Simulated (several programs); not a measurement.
## What each method gives for CaZrN₂ (ordering on wurtzite)

An ordered 4-atom cell of CaZrN₂ on the wurtzite lattice (P3m1), relaxed with r2SCAN in the unnamed code, was computed with several methods. The symmetry is P3m1 (No. 156, trigonal); a = 3.700 Å, c = 5.668 Å in the conventional setting, 16.80 Å³ an atom. Ca is surrounded by 4 N at 2.27–2.50 Å; Zr is surrounded by 4 N at 1.93–2.19 Å; N is surrounded by 3 Zr at 2.19 Å and 1 Ca at 2.50 Å; N is surrounded by 1 Zr at 1.93 Å and 3 Ca at 2.27 Å. No spin polarisation and no zero-point or thermal motion; the cell was built from a prototype and may be hypothetical.

```
CELL_PARAMETERS angstrom
3.69999 0.00000 0.00000
-1.84999 3.20428 0.00000
0.00000 0.00000 5.66846
ATOMIC_POSITIONS crystal
Ca 0.33333 0.66667 0.97927
Zr 0.66667 0.33333 0.50515
N 0.33333 0.66667 0.42051
N 0.66667 0.33333 0.84506
```

Gaps and times are for a single point on this cell; volume and bulk modulus come from each method's own relaxation or energy curve at fixed shape, which is too stiff where a cell has free coordinates or axes. Times are rough, from shared hosts (Arm Neoverse V1; Arm Neoverse V2). A double dagger marks a value from a curve with shape and coordinates held. PM6 (MOPAC), PM7 (MOPAC), GFN1-xTB (tblite) treat a cluster of cells at its zone centre, which samples few k points: where these miss a band edge, the gap comes out too large for that reason alone. Gaps from k meshes are read at a limited set of points (mesh, symmetry points, PBE's band edges), so each method's own least gap may be somewhat smaller. xTB and the PM methods were fitted mostly to molecules, and can miss a solid's gap by electronvolts. Minimal bases can be far off for gaps. Times of the plane-wave ladder aren't listed, since it ran on unlike processors and cards. GLLB-SC's gap includes the derivative discontinuity. G0W0 is at finite bands, cutoff and mesh. d marks a direct gap, i an indirect one (no mark: not told apart), a dash a value that wasn't computed or didn't pass its checks.

```csv
method,kind,gap (eV),own volume (Å³/atom),bulk modulus (GPa),atoms computed,processor time
light PBE (260 eV and a coarse mesh),light plane-wave,1.96 i,–,–,4,2.1 s
GFN1-xTB (tblite),tight binding,1.07,–,–,cluster,–
PM7 (MOPAC),semi-empirical,4.31,–,–,cluster,–
PBE,semilocal,2.02 i,16.99,122‡,4,–
PM6 (MOPAC),semi-empirical,5.76,–,–,cluster,–
PBE/SZV (CP2K),small basis,1.40 i,17.60‡,121‡,4,–
r2SCAN,semilocal,2.33 i,16.80,130‡,4,–
PBE/DZVP (CP2K),small basis,2.01 i,17.07‡,121‡,4,–
GLLB-SC (GPAW),model potential,3.75,–,–,4,–
PBE/single zeta (GPAW),small basis,1.89 i,–,–,4,–
G0W0@r2SCAN (140 eV screening cutoff),many-body,3.12,–,–,4,–
G0W0@PBE (210 eV screening cutoff),many-body,3.07,–,–,4,–
```

Against r2SCAN (2.33 eV) and with closed or daggered gaps left aside, the nearest gap at the points sampled is that of PBE (-0.31 eV) and the farthest that of PM6 (MOPAC) (+3.43 eV). r2SCAN is only a yardstick of convenience: semilocal gaps usually lie below measured ones, which GLLB-SC and hybrids aim to mend.

Volumes against r2SCAN's: PBE +1.2 %.

Runs without a result: GFN2-xTB (tblite) (single point).
